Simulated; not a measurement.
# RaS (rocksalt): from the first guess to the electronic structure, part 2 of 2

Task: find the zero-pressure cell of RaS (rocksalt) and describe its electrons. The cell was built by placing the elements on the sites of a structure type; the runs don't test whether it is the stable form.

DFT r²SCAN, scalar-relativistic, plane waves, PAW (the target; the first runs use scalar-relativistic PBE).

**10. Stepping to 36.303 Å³/atom**

File input.yaml:

```yaml
crystal:
  lattice:
    - [0.0, 3.311170473, 3.311170473]
    - [3.311170473, 0.0, 3.311170473]
    - [3.311170473, 3.311170473, 0.0]
  atoms:
    - { symbol: Ra, position: [0.5, 0.5, 0.5] }
    - { symbol: S, position: [0.0, 0.0, 0.0] }
basis:
  ecutwfc: 600
  ecutrho_ratio: 5
kpoints:
  mp_grid: { grid: [6, 6, 6] }
hamiltonian:
  xc: r2scan
scf:
  occupations: { method: gaussian, width: 0.05 }
output:
  forces: true
  stress: true
  eigenvalues: true
```

Command:

```
$ dft run input.yaml --threads 2 --pin off --max-ram 3072MiB --backend cpu --events-out ev --progress --plain --runs-dir out
```

Log (excerpt; [...] marks lines left out):

```text
Warning: RAYON_NUM_THREADS=2 ignored (pool sized by the plan → 2); use --threads N
[...]
Pseudopotentials: kind: paw
Pseudopotential: Ra, paw, valence charge 20, recommended cutoff 540 eV (normal), Ra.paw
Pseudopotential: S, paw, valence charge 6, recommended cutoff 500 eV (meta_gga), S.paw
Functional definition: r2SCAN
[...]
Crystal: 2 atoms, lattice volume = 72.606 Å³
Basis set: ecut = 600 eV, 2421 PW (Γ), exchange–correlation on 180×180×180 points (64 copies of the dense FFT grid, shifted against one another)
Bands: 17, of which v1, the nominal top of the filled ones, is band 13 counted from 1 (12 counted from 0)
Symmetry: 48 space group operations
Space group: Fm-3m (ITA 225), of the structure as read, at distance tolerance 4.2e-5 Å
k-points: 16 of 216
[...]
SCF iter   1: F=—  HF=-16277.750520 eV  |F-HF|=—  |Δ(HF+E_count)|=         —  Δρ=2.30e-2  dr2=5.78e-1  dr2_τ=3.39e-3  ethr=2.21e-3  ⟨swp⟩=1.0  Hψ=2174  notcnv=0
[...]
SCF iter   7: F=-16277.783633 eV  HF=-16277.783633 eV  |F-HF|=4.53e-9  |Δ(HF+E_count)|=   3.66e-8  Δρ=2.58e-6  dr2=6.02e-9  dr2_τ=3.91e-10  ethr=3.85e-10  ⟨swp⟩=7.0  Hψ=1569  notcnv=0
[...]
SCF converged after 7 iterations
Free energy (F): -16277.783633 eV
[...]
E sigma→0 (E₀):  -16277.783633 eV
Fermi energy:    8.036007 eV
[...]
--- Forces (eV/Å), atoms counted from 1 ---
  atom   1  Ra     0.00000000    -0.00000000    -0.00000000
  atom   2  S     -0.00000000     0.00000000    -0.00000000
[...]
--- Stress (GPa, compression-positive) ---
       -0.000001       0.000000       0.000000
       -0.000000      -0.000001      -0.000000
       -0.000000      -0.000000      -0.000001
  P = ⅓ Tr σ = -0.0000 GPa (-0.000 kbar)
--- Band table (eV; the first three rows and the last of 16) ---
  k-point 0: bands = ["-56.4552", "-56.4552", "-56.4552", "-56.4463", "-56.4463", "-21.9839", "-3.9686", "-3.1924", "-3.1924", "-3.1924", "6.6349", "6.6349", "6.6349", "10.1062", "11.3462", "11.3462", "11.3462"]
[...]
```

Run time: 3.1 s. Hardware: 2 threads of AMD EPYC 7R43 (Zen 3), shared host; peak memory 0.87 GiB.

This gives: volume 36.303 Å³/atom, pressure 0.00 GPa, gap on the mesh 2.78 eV.

**11. The volume search in one table**

| step | level | mesh | relaxed | volume (Å³/atom) | pressure (GPa) |
| --- | --- | --- | --- | --- | --- |
| 2 | PBE | 6×6×6 | nothing | 45.168 | -5.09 |
| 3 | PBE | 6×6×6 | nothing | 43.636 | -4.62 |
| 4 | PBE | 6×6×6 | nothing | 41.454 | -3.73 |
| 5 | PBE | 6×6×6 | nothing | 39.382 | -2.55 |
| 6 | PBE | 6×6×6 | nothing | 37.413 | -1.02 |
| 7 | PBE | 6×6×6 | nothing | 36.353 | 0.01 |
| 8 | r²SCAN | 6×6×6 | nothing | 36.353 | -0.06 |
| 9 | r²SCAN | 6×6×6 | nothing | 36.208 | 0.11 |
| 10 | r²SCAN | 6×6×6 | nothing | 36.303 | 0.00 |

How the cell compares, before and after:

| cell as typed | before | after | change |
| --- | --- | --- | --- |
| a (Å) | 5.036 | 4.683 | -7.0 % |
| b (Å) | 5.036 | 4.683 | -7.0 % |
| c (Å) | 5.036 | 4.683 | -7.0 % |
| volume (Å³/atom) | 45.168 | 36.303 | -19.6 % |
| shortest distance (Å) | 3.561 | 3.311 | -7.0 % |
| space group | Fm-3m | Fm-3m | same |

**12. Bands and density of states at the final cell**

input.yaml: that of step 10 with these lines changed.

```diff
@@ -13,2 +13,7 @@
   mp_grid: { grid: [6, 6, 6] }
+  band_path:
+    path:
+      - [[0.0, 0.0, 0.0], [0.5, 0.0, 0.5], [0.625, 0.25, 0.625]]
+      - [[0.375, 0.375, 0.75], [0.0, 0.0, 0.0], [0.5, 0.5, 0.5], [0.5, 0.25, 0.75], [0.5, 0.0, 0.5]]
+    npoints: 14
 hamiltonian:
@@ -17,2 +22,3 @@
   occupations: { method: gaussian, width: 0.05 }
+  n_extra_bands: 11
 output:
@@ -21 +27,8 @@
   eigenvalues: true
+  populations: true
+  dos: { projected: true, de: 0.02, nscf_kmesh: { grid: [9, 9, 9] } }
+  bader: true
+  write_density: true
+  write_potential: true
+  elf: true
+  volumetric_format: npy
```

Command:

```
$ dft run input.yaml --threads 2 --pin off --max-ram 3072MiB --backend cpu --events-out ev --progress --plain --runs-dir out
```

Log:

```text
Warning: RAYON_NUM_THREADS=2 ignored (pool sized by the plan → 2); use --threads N
scf.n_extra_bands = 11 over 13 filled bands (N_el = 26.0): the run solves 24 bands
Engine: dft, x86_64-unknown-linux-gnu
[... 4 set-up lines as earlier in the session ...]
  parameter k0 = 0.174
  parameter k1 = 0.065
  parameter a1 = 4.9479
  exchange = r2scan_x(k0 = k0, k1 = k1, a1 = a1)
  correlation = r2scan_c
Crystal: 2 atoms, lattice volume = 72.606 Å³
Basis set: ecut = 600 eV, 2421 PW (Γ), exchange–correlation on 180×180×180 points (64 copies of the dense FFT grid, shifted against one another)
Bands: 24, of which v1, the nominal top of the filled ones, is band 13 counted from 1 (12 counted from 0)
[... 2 set-up lines as earlier in the session ...]
k-points: 16 of 216
Non-local potential: Ra, projectors of the file, l = 0: 3, l = 1: 3, l = 2: 3, l = 3: 3
Non-local potential: S, projectors of the file, l = 0: 2, l = 1: 2, l = 2: 2
PAW form: soft (Blöchl's): semilocal exchange-correlation on the pseudo side does not see the compensation charge
PAW frozen core: Ra, regenerated for the run's functional (the file was generated under x = pbe(κ = 0.804, μ = 0.2195149727645171), c = pbe(β = 0.06672455060314922))
PAW frozen core: S, regenerated for the run's functional (the file was generated under x = pbe(κ = 0.804, μ = 0.2195149727645171), c = pbe(β = 0.06672455060314922))
PAW one-centre angular grid: Ra, 590 points (default); XC on its mesh's 661 points in the sphere
PAW one-centre angular grid: S, 302 points (default); XC on 160 Gauss nodes
Initial density: superposition of atomic densities (chi_scale 0.1, normalization cell, long waves kept (reshape's long-wave potential 0.00 eV rms))
Initial wavefunctions: pseudopotential atomic-orbital guess
Functional: x = r2scan, c = r2scan; τ floored in thin density (d = 2e-4 eV/Å³)
iter 1 solved again at ethr=2.20e-3 eV; its pass at ethr=3.10e-3 eV (dr2=5.73e-1 eV) is discarded
SCF iter   1: F=—  HF=-16277.750504 eV  |F-HF|=—  |Δ(HF+E_count)|=         —  Δρ=2.30e-2  dr2=5.78e-1  dr2_τ=3.39e-3  ethr=2.20e-3  ⟨swp⟩=1.4  Hψ=3052  notcnv=0
preconditioner: auto → none  [insulator: Δε(μ)=2.442 eV  Ē_g=14.543 eV  σ=0.050 eV  W_gap=1.00  n_scr=14 (ndim 8)  ℏωp=16.3 eV  f_vac=0.000  D(μ)=0.00/eV (n_scr^D=0)  ε∞_Penn≈2.3]
SCF iter   2: F=—  HF=-16277.769517 eV  |F-HF|=—  |Δ(HF+E_count)|=   1.90e-2  Δρ=1.01e-2  dr2=1.00e-1  dr2_τ=2.61e-3  ethr=2.20e-3  ⟨swp⟩=3.4  Hψ=847  notcnv=0  defer=1
SCF iter   3: F=—  HF=-16277.785323 eV  |F-HF|=—  |Δ(HF+E_count)|=   1.58e-2  Δρ=4.75e-3  dr2=1.92e-2  dr2_τ=1.74e-3  ethr=3.85e-4  ⟨swp⟩=2.8  Hψ=626  notcnv=0  defer=5
SCF iter   4: F=—  HF=-16277.783382 eV  |F-HF|=—  |Δ(HF+E_count)|=   1.94e-3  Δρ=9.13e-4  dr2=4.92e-4  dr2_τ=5.62e-5  ethr=7.39e-5  ⟨swp⟩=2.8  Hψ=637  notcnv=0  defer=20
SCF iter   5: F=—  HF=-16277.783623 eV  |F-HF|=—  |Δ(HF+E_count)|=   2.41e-4  Δρ=2.33e-4  dr2=1.37e-5  dr2_τ=1.44e-6  ethr=1.89e-6  ⟨swp⟩=2.0  Hψ=472  notcnv=0  defer=20
SCF iter   6: F=—  HF=-16277.783633 eV  |F-HF|=—  |Δ(HF+E_count)|=   1.06e-5  Δρ=1.89e-5  dr2=1.54e-7  dr2_τ=9.13e-9  ethr=5.27e-8  ⟨swp⟩=2.0  Hψ=497  notcnv=0  defer=20
SCF iter   7: F=-16277.783633 eV  HF=-16277.783633 eV  |F-HF|=3.40e-9  |Δ(HF+E_count)|=   5.41e-8  Δρ=2.54e-6  dr2=5.17e-9  dr2_τ=3.41e-10  ethr=3.85e-10  ⟨swp⟩=13.9  Hψ=2842  notcnv=0
SCF 1 converged in 7 iterations: F = -16277.783633 eV  dr2 = 5.17e-9
NSCF: frozen V_eff on 86 k-points
NSCF: frozen V_eff on 35 k-points
SCF converged after 7 iterations
Free energy (F): -16277.783633 eV
Harris-Foulkes:  -16277.783633 eV  (|F-HF|=3.40e-9)
Internal energy: -16277.783633 eV  (E = F + TS)
E sigma→0 (E₀):  -16277.783633 eV
Fermi energy:    8.036008 eV
--- Per-component energies (eV) ---
  E_band       = -600.171886
  E_kinetic    = 431.635616
  E_local      = -3234.768360  (includes V_loc(G=0)·N_el)
  E_nonlocal   = 510.818170
  E_hartree    = 1210.604847
  E_xc         = -679.250371
  E_vxc        = -315.122177  (∫ρ·V_xc dr)
  E_paw        = -12059.430806  (= ΣΔE_a)
  E_vpaw       = -432.220996  (= ΣTr[D̂ρ^β])
  E_aug_tail   = 0.000226  (compensation charges beyond the density's cutoff)
  E_vtau       = 18.273110  (kinetic-family band-sum trace: ∫τ·v_τ [+ j·A + Jᵃ·Aᵃ] dr)
  E_ewald      = -2457.659138
  E_core_change = 0.266183  (= ΣΔE_core)
  E_smearing   = -0.000000  (= −TS)
  E_closure    = 0.000000  (closes the sum)
  Σ components = -16277.783633   (vs F -16277.783633, Δ=0.00e0)
--- Forces (eV/Å), atoms counted from 1 ---
  atom   1  Ra     0.00000000    -0.00000000    -0.00000000
  atom   2  S     -0.00000000     0.00000000     0.00000000
  max |Σ_I F_I| component: 1.33e-28 eV/Å
--- Stress (GPa, compression-positive) ---
        0.000001      -0.000000      -0.000000
       -0.000000       0.000001       0.000000
       -0.000000       0.000000       0.000001
  P = ⅓ Tr σ = 0.0000 GPa (0.000 kbar)
--- Band table (eV; the first three rows and the last of 16) ---
  k-point 0: bands = ["-56.4553", "-56.4553", "-56.4553", "-56.4464", "-56.4464", "-21.9840", "-3.9686", "-3.1925", "-3.1925", "-3.1925", "6.6349", "6.6349", "6.6349", "10.1062", "11.3461", "11.3461", "11.3461", "12.5808", "12.5808", "14.2089", "18.8759", "18.8759", "18.8759", "18.9121"]
  k-point 1: bands = ["-56.4553", "-56.4552", "-56.4552", "-56.4464", "-56.4464", "-21.9775", "-4.3765", "-3.2024", "-3.2024", "-2.7717", "6.0432", "6.3817", "6.3817", "11.0136", "11.3255", "11.7335", "11.7335", "13.2714", "13.2714", "15.2421", "18.2753", "18.3293", "18.3293", "18.8932"]
  k-point 2: bands = ["-56.4552", "-56.4552", "-56.4552", "-56.4464", "-56.4464", "-21.9643", "-4.8397", "-3.2218", "-3.2218", "-2.2806", "5.2206", "5.9613", "5.9613", "11.6073", "12.8155", "12.8207", "12.8207", "14.8878", "14.8878", "16.6016", "16.8392", "16.8392", "17.4727", "18.6057"]
  k-point 15: bands = ["-56.4553", "-56.4552", "-56.4552", "-56.4464", "-56.4463", "-21.9495", "-4.3301", "-3.6859", "-3.5125", "-2.7951", "5.8911", "6.4708", "6.5162", "10.4065", "12.6807", "13.6438", "14.4051", "15.5196", "15.6658", "16.2763", "16.8054", "17.6498", "17.8622", "18.0224"]
--- Löwdin populations: 2 sites ---
  site symbol       q [e]
     0     Ra     18.4043
     1      S      7.3629
  spilling = 0.008957 (of n_electrons = 26.000000)
--- Bader charges: 2 sites ---
  site symbol  charge [e]  shift [e]
     0     Ra      1.5049     0.0000
     1      S     -1.5049     0.0000
  estimated error of the sums over rays = 1.8e-4 e
```

Wall time 14 s (2 threads of AMD EPYC 7R43 (Zen 3), shared host); peak memory 0.87 GiB.

Read off: volume 36.303 Å³/atom, pressure 0.00 GPa, mesh gap 2.78 eV.

Band energies at the corners of the path (eV from the valence-band top), the three nearest on each side:

| point | filled | empty |
| --- | --- | --- |
| Γ | -0.01 -0.01 -0.01 | 3.46 4.70 4.70 |
| X | -0.14 0.00 0.00 | 2.78 6.34 7.26 |
| U | -0.75 -0.41 -0.19 | 3.87 6.41 7.58 |
| K | -0.75 -0.41 -0.19 | 3.87 6.41 7.58 |
| L | -1.75 -0.86 -0.86 | 5.93 6.12 7.43 |
| W | -0.98 -0.18 -0.18 | 4.80 4.80 7.32 |

Highest filled and lowest empty level along the path:

| distance (1/Å) | highest filled (eV) | lowest empty (eV) |
| --- | --- | --- |
| 0.00 | -0.01 | 3.46 |
| 0.20 | -0.04 | 3.93 |
| 0.41 | -0.07 | 3.67 |
| 0.61 | -0.05 | 3.14 |
| 0.81 | -0.01 | 2.84 |
| 0.97 | 0.00 | 2.79 |
| 1.04 | -0.04 | 2.88 |
| 1.12 | -0.13 | 3.08 |
| 1.19 | -0.17 | 3.36 |
| 1.26 | -0.18 | 3.73 |
| 1.36 | -0.20 | 4.32 |
| 1.57 | -0.22 | 5.10 |
| 1.79 | -0.16 | 4.57 |
| 2.00 | -0.07 | 4.39 |
| 2.22 | -0.01 | 3.54 |
| 2.41 | -0.06 | 3.67 |
| 2.58 | -0.29 | 4.44 |
| 2.76 | -0.58 | 4.76 |
| 2.94 | -0.79 | 5.29 |
| 3.11 | -0.86 | 5.93 |
| 3.26 | -0.79 | 5.73 |
| 3.40 | -0.59 | 5.34 |
| 3.54 | -0.37 | 5.01 |
| 3.69 | -0.21 | 4.83 |
| 3.82 | -0.17 | 4.55 |
| 3.92 | -0.14 | 3.89 |
| 4.02 | -0.09 | 3.36 |
| 4.12 | -0.03 | 2.98 |
| 4.22 | 0.00 | 2.79 |

Counts of states by energy window, in eV from the valence-band top:

| from | to | total | S 3p | Ra 7s |
| --- | --- | --- | --- | --- |
| -7 | -6 | 0.00 | 0.00 | 0.00 |
| -6 | -5 | 0.00 | 0.00 | 0.00 |
| -5 | -4 | 0.00 | 0.00 | 0.00 |
| -4 | -3 | 0.00 | 0.00 | 0.00 |
| -3 | -2 | 0.00 | 0.00 | 0.00 |
| -2 | -1 | 1.43 | 1.14 | 0.22 |
| -1 | 0 | 4.57 | 4.21 | 0.06 |
| 0 | 1 | 0.00 | 0.00 | 0.00 |
| 1 | 2 | 0.00 | 0.00 | 0.00 |
| 2 | 3 | 0.03 | 0.00 | 0.00 |
| 3 | 4 | 0.60 | 0.01 | 0.02 |
| 4 | 5 | 1.41 | 0.04 | 0.12 |
| 5 | 6 | 1.92 | 0.12 | 0.46 |

The projection uses the shells of the potentials' files: it has no valence p orbitals on Ra, nor d on Ra, so such weight is missing from the shares.

The maps below are laid out on this run's own conventional cell (a, b, c = 6.622, 6.622, 6.622 Å).

Density in a lattice plane of the grid's cell (edges 6.62 and 6.62 Å, at 0.000 of the third edge), which holds Ra and S.

Ten even steps from '0' (-0.05 e/Å³) to '9' (41.69 e/Å³):
```
000000000002220000000000
000000000000000000000000
000000000000000000000000
000000000000000000000000
000000000000000000000000
000000000000000000000000
000000000000000000000000
000000000000000000000000
220000000000000000000002
921000000000000000000012
220000000000000000000002
000000000000000000000000
000000000000000000000000
000000000000000000000000
000000000000000000000000
000000000000000000000000
000000000000000000000000
000000000000000000000000
000000000002220000000000
000000000012921000000000
```
Columns run along the first of these edges and rows up along the second, over one cell in 24 and 20 even steps from the bottom left corner. Atoms in the plane (fractional): Ra at (0.00, 0.50), Ra at (0.50, 0.00), S at (0.00, 0.00), S at (0.50, 0.50).

ELF in the same plane.

Ten even steps from '0' (0.00) to '9' (0.86):
```
359995137851015873159995
999984126886568862148999
999873003788888730037899
665531000234443200013556
111100000111111100000111
443200013556665531000234
888730037899999873003788
568862148999999984126886
015873159995359995137851
003773159981018995137730
015873159995359995137851
568862148999999984126886
888730037899999873003788
443200013556665531000234
111100000111111100000111
665531000234443200013556
999873003788888730037899
999984126886568862148999
359995137851015873159995
018995137730003773159981
```
Columns run along the first of these edges and rows up along the second, over one cell in 24 and 20 even steps from the bottom left corner. Atoms in the plane (fractional): Ra at (0.00, 0.50), Ra at (0.50, 0.00), S at (0.00, 0.00), S at (0.50, 0.50).

Both are smooth fields of the valence electrons: close to the nuclei they are not physical.

The highest ELF values outside the cores: 0.87 in the shell around S, 0.8 Å from S.

**13. Outcome**

This closing draws on all 2 parts. Changes of volume or cell count from the first structure of part 1.

| quantity | value |
| --- | --- |
| space group | Fm-3m (No. 225) |
| conventional cell | a = 6.622 Å, b = 6.622 Å, c = 6.622 Å, α = 90.00°, β = 90.00°, γ = 90.00° |
| volume | 36.303 Å³/atom |
| pressure | 0.00 GPa |
| gap | 2.78 eV on the path, direct |
| Bader charges | Ra +1.50; S -1.50 e |
| highest ELF outside the cores | 0.87, about 0.8 Å from S |

**Reading.** From the first run shown, the volume went from 45.17 to 36.30 Å³/atom (-19.6 %) in 9 runs, where the pressure is zero within 0.01 GPa. It is the Kohn-Sham gap of a semilocal functional; such gaps usually fall short of measured ones. By Bader's charges (1.5 e at most) the bonding is largely ionic. ELF agrees: its highest values form a closed shell around S. Ra gives up the most charge, +1.50 e by Bader's partition. Spin–orbit coupling is left out, though the cell holds Ra; in elements this heavy it can shift levels and gaps by tenths of an eV.
